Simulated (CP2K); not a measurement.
**C2H4Al2 (SMILES C=[C]1[AlH][AlH]1) at AM1**

What is the energy difference between two shapes of C2H4Al2 at AM1? 

The calculation is run with CP2K 2026.2.

1 further run of the same task is left out (it didn't finish).

### 1 Starting point

C2H4Al2 has 8 atoms, charge 0, and is taken as a singlet. As SMILES, `C=[C]1[AlH][AlH]1`. The shape comes from GFN2-xTB, which is rough for such elements, and wasn't checked as a minimum.

Bond lengths: C1–C2 1.337 Å, C2–Al3 2.098 Å, C2–Al4 2.098 Å, Al3–Al4 2.496 Å, C1–H5 1.083 Å, C1–H6 1.083 Å, Al3–H7 1.633 Å, Al4–H8 1.633 Å. Some angles: C1–C2–Al3 143.5°, C1–C2–Al4 143.5°, Al3–C2–Al4 73.0°, C2–Al3–Al4 53.5°, C2–Al4–Al3 53.5°, C2–C1–H5 123.0°, C2–C1–H6 123.1°, C2–Al3–H7 152.1°, Al4–Al3–H7 154.4°, C2–Al4–H8 152.1°.

### 2 Energy and gradient at AM1

Contents of molecule.xyz:

```xyz
8

C     -0.497450     1.616110    -0.236090
C     -0.107960     0.352170    -0.040930
Al     1.576990    -0.886940     0.120900
Al    -0.810360    -1.604010     0.245220
H      0.199060     2.435460    -0.366370
H     -1.538180     1.914110    -0.276310
H      3.191740    -1.131390     0.141350
H     -2.013830    -2.695510     0.412220
```

Contents of qs.inp:

```
&GLOBAL
  PROJECT_NAME qs
  RUN_TYPE ENERGY_FORCE
  PRINT_LEVEL MEDIUM
&END GLOBAL
&FORCE_EVAL
  METHOD QUICKSTEP
  &DFT
    CHARGE 0
    MULTIPLICITY 1
    &QS
      METHOD AM1
      EPS_DEFAULT 1.0E-10
      &SE
        &COULOMB
          CUTOFF [angstrom] 50
          RC_RANGE [angstrom] 0
        &END COULOMB
        &EXCHANGE
          CUTOFF [angstrom] 50
          RC_RANGE [angstrom] 0
        &END EXCHANGE
      &END SE
    &END QS
    &POISSON
      PERIODIC NONE
      POISSON_SOLVER ANALYTIC
    &END POISSON
    &SCF
      SCF_GUESS ATOMIC
      EPS_SCF 1.0E-06
      MAX_SCF 100
      ADDED_MOS 8
      &DIAGONALIZATION
        ALGORITHM STANDARD
      &END DIAGONALIZATION
      &MIXING
        METHOD DIRECT_P_MIXING
        ALPHA 0.4
      &END MIXING
    &END SCF
    &PRINT
      &MOMENTS
        PERIODIC F
        REFERENCE COM
        MAX_MOMENT 1
      &END MOMENTS
      &MO ON
        ENERGIES T
        OCCUPATION_NUMBERS T
        NDIGITS 6
        &EACH
          QS_SCF 0
        &END EACH
        ADD_LAST NUMERIC
      &END MO
      &HIRSHFELD OFF
      &END HIRSHFELD
    &END PRINT
  &END DFT
  &SUBSYS
    &CELL
      ABC [angstrom] 17.2 17.1 12.8
      PERIODIC NONE
    &END CELL
    &TOPOLOGY
      COORD_FILE_NAME molecule.xyz
      COORD_FILE_FORMAT XYZ
      &CENTER_COORDINATES
      &END CENTER_COORDINATES
    &END TOPOLOGY
  &END SUBSYS
  &PRINT
    &FORCES ON
    &END FORCES
  &END PRINT
&END FORCE_EVAL
```

The run is started by

```console
$ OMP_NUM_THREADS=1 cp2k.psmp -i qs.inp -o qs.out
```

Standard output:

```text
CP2K| version string:                                       CP2K version 2026.2
[...]
 GLOBAL| Method name                                                        CP2K
[...]
 GLOBAL| Run type                                                   ENERGY_FORCE
[...]
                             - Atoms:                                          8
[...]
                             - Spherical basis functions:                     20
[...]
 Number of electrons:                                                         18
[...]
     1 P_Mix/Diag. 0.40E+00    0.0     0.88660149       -10.4364627972 -1.04E+01
[...]
    19 DIIS/Diag.  0.17E-06    0.0     0.00000073       -14.9035363633 -3.12E-12
  *** SCF run converged in    19 steps ***
  Core-core repulsion energy [eV]:                            722.49732727473133
  Core Hamiltonian energy [eV]:                              -600.75420973426492
  Two-electron integral energy [eV]:                        -1054.57793268514661
  Electronic energy [eV]:                                   -1128.04317607683811
  Total energy [eV]:                                         -405.54584880210683
  Atomic reference energy [eV]:                               410.81135863873288
  Heat of formation [kcal/mol]:                               121.42555106737294
[...]
 SE_DIPOLE| Moment [Debye]          0.18408379      -0.59290361       0.09551321
 SE_DIPOLE| Derivative [a.u.]       0.00000000       0.00000000       0.00000000
 ENERGY| Total FORCE_EVAL ( QS ) energy [hartree]            -14.903536363307978
 FORCES| Atomic forces [hartree/bohr]
 FORCES|   Atom     x               y               z               |f|
 FORCES|      1  1.40159594E-02 -4.55783579E-02  7.23474466E-03   4.82304401E-02
 FORCES|      2  7.37377764E-03 -2.40003437E-02  2.54852645E-03   2.52365624E-02
 FORCES|      3 -1.16681538E-02  1.53893334E-03 -6.45193655E-05   1.17693794E-02
 FORCES|      4  8.84052608E-03  7.65067570E-03 -1.14620393E-03   1.17474050E-02
 FORCES|      5  9.09688858E-03  8.44474728E-03 -1.36793158E-03   1.24875288E-02
 FORCES|      6 -1.22871137E-02  2.00563673E-03 -2.49300788E-04   1.24522244E-02
 FORCES|      7 -4.57381466E-02  1.35295699E-02 -1.50031335E-03   4.77208367E-02
 FORCES|      8  3.03662624E-02  3.64091386E-02 -5.45500209E-03   4.77230795E-02
 FORCES| Sum     2.22044605E-16  4.71844785E-16 -7.28583860E-17
 FORCES| Total atomic force                                       5.26545015E-16
[...]
```

Wall time 0.46 s (1 thread of Arm Neoverse N1, shared host); peak memory 0.14 GiB.

### 3 The distorted shape at the same level

Edit molecule.xyz of step 2 so:

```diff
@@ -4,3 +4,3 @@
 C     -0.107960     0.352170    -0.040930
-Al     1.576990    -0.886940     0.120900
+Al     2.054483    -0.743519     0.096035
 Al    -0.810360    -1.604010     0.245220
```

Contents of qs.inp:

```
&GLOBAL
   PROJECT_NAME qs
   RUN_TYPE ENERGY_FORCE
   PRINT_LEVEL MEDIUM
&END GLOBAL
&FORCE_EVAL
   METHOD QS
   &DFT
      CHARGE 0
      MULTIPLICITY 1
      &QS
         METHOD AM1
         EPS_DEFAULT 1.0E-10
         &SE
            &COULOMB
               CUTOFF [angstrom] 50
               RC_RANGE [angstrom] 0
            &END COULOMB
            &EXCHANGE
               CUTOFF [angstrom] 50
               RC_RANGE [angstrom] 0
            &END EXCHANGE
         &END SE
      &END QS
      &POISSON
         PERIODIC NONE
         POISSON_SOLVER ANALYTIC
      &END POISSON
      &SCF
         SCF_GUESS ATOMIC
         EPS_SCF 1.0E-06
         MAX_SCF 100
         ADDED_MOS 8
         &DIAGONALIZATION
            ALGORITHM STANDARD
         &END DIAGONALIZATION
         &MIXING
            METHOD DIRECT_P_MIXING
            ALPHA 0.4
         &END MIXING
      &END SCF
      &PRINT
         &MOMENTS
            PERIODIC F
            REFERENCE COM
            MAX_MOMENT 1
         &END MOMENTS
         &MO ON
            ENERGIES T
            OCCUPATION_NUMBERS T
            NDIGITS 6
            &EACH
               QS_SCF 0
            &END EACH
            ADD_LAST NUMERIC
         &END MO
         &HIRSHFELD OFF
         &END HIRSHFELD
      &END PRINT
   &END DFT
   &SUBSYS
      &CELL
         ABC [angstrom] 17.2 17.1 12.8
         PERIODIC NONE
      &END CELL
      &TOPOLOGY
         COORD_FILE_NAME molecule.xyz
         COORD_FILE_FORMAT XYZ
         &CENTER_COORDINATES
         &END CENTER_COORDINATES
      &END TOPOLOGY
   &END SUBSYS
   &PRINT
      &FORCES ON
      &END FORCES
   &END PRINT
&END FORCE_EVAL
```

The run is started by

```console
$ OMP_NUM_THREADS=1 cp2k.psmp -i qs.inp > qs.out 2>&1
```

Standard output:

```text
CP2K| version string:                                       CP2K version 2026.2
[...]
 GLOBAL| Method name                                                        CP2K
[...]
 GLOBAL| Run type                                                   ENERGY_FORCE
[...]
                             - Atoms:                                          8
[...]
                             - Spherical basis functions:                     20
[...]
 Number of electrons:                                                         18
[...]
     1 P_Mix/Diag. 0.40E+00    0.0     0.91651876       -10.4173761955 -1.04E+01
[...]
    22 DIIS/Diag.  0.11E-06    0.0     0.00000061       -14.8301417187 -1.58E-11
  *** SCF run converged in    22 steps ***
  Core-core repulsion energy [eV]:                            710.04998449896743
  Core Hamiltonian energy [eV]:                              -598.93884090877702
  Two-electron integral energy [eV]:                        -1029.31964508876149
  Electronic energy [eV]:                                   -1113.59866345315777
  Total energy [eV]:                                         -403.54867895419034
  Atomic reference energy [eV]:                               410.81135863873288
  Heat of formation [kcal/mol]:                               167.48138552267278
[...]
 SE_DIPOLE| Moment [Debye]         -0.83361049      -1.17257875       0.18193801
 SE_DIPOLE| Derivative [a.u.]       0.00000000       0.00000000       0.00000000
 ENERGY| Total FORCE_EVAL ( QS ) energy [hartree]            -14.830141718682512
 FORCES| Atomic forces [hartree/bohr]
 FORCES|   Atom     x               y               z               |f|
 FORCES|      1  2.16576141E-02 -4.67482173E-02  7.31492337E-03   5.20380262E-02
 FORCES|      2  1.14943235E-02 -1.97014523E-02  1.97495174E-03   2.28946966E-02
 FORCES|      3 -1.61372230E-01  2.73157104E-02 -2.44369850E-03   1.63686029E-01
 FORCES|      4  3.75016036E-02  6.44610135E-03 -1.29653725E-03   3.80736589E-02
 FORCES|      5  8.11684889E-03  8.60646058E-03 -1.39947926E-03   1.19127218E-02
 FORCES|      6 -1.21459010E-02  1.01749150E-03 -8.70171372E-05   1.21887560E-02
 FORCES|      7  6.87992337E-02 -1.58221531E-02  1.67182957E-03   7.06149424E-02
 FORCES|      8  2.59485072E-02  3.88860590E-02 -5.73497253E-03   4.70992624E-02
 FORCES| Sum    -2.77555756E-17 -7.49400542E-16  1.16226473E-16
 FORCES| Total atomic force                                       7.58867667E-16
[...]
```

Wall time 0.47 s (1 thread of Arm Neoverse N1, shared host); peak memory 0.14 GiB.

### 4 Outcome

Level: AM1.

| quantity | value |
| --- | --- |
| first shape: total energy | -14.90354 Eh |
| first shape: dipole moment | 0.63 D |
| first shape: HOMO energy | -7.79 eV |
| first shape: LUMO energy | -1.66 eV |
| first shape: HOMO–LUMO gap | 6.13 eV |
| first shape: heat of formation at this unrelaxed shape | 121.4 kcal/mol |
| first shape: largest force on an atom | 2.480 eV/Å |
| distorted shape: total energy | -14.83014 Eh |
| distorted shape: dipole moment | 1.45 D |
| distorted shape: HOMO energy | -6.68 eV |
| distorted shape: LUMO energy | -1.30 eV |
| distorted shape: HOMO–LUMO gap | 5.38 eV |
| distorted shape: heat of formation at this unrelaxed shape | 167.5 kcal/mol |
| distorted shape: largest force on an atom | 8.417 eV/Å |
| energy change with the atoms displaced | 1.997 eV |

In words: With the atoms displaced the energy rises by 2.00 eV (46 kcal/mol). The first shape isn't relaxed at this level, so the change isn't measured from a minimum. The largest force (first shape) is 2.48 eV/Å: the shape isn't a stationary point for this species at this level.
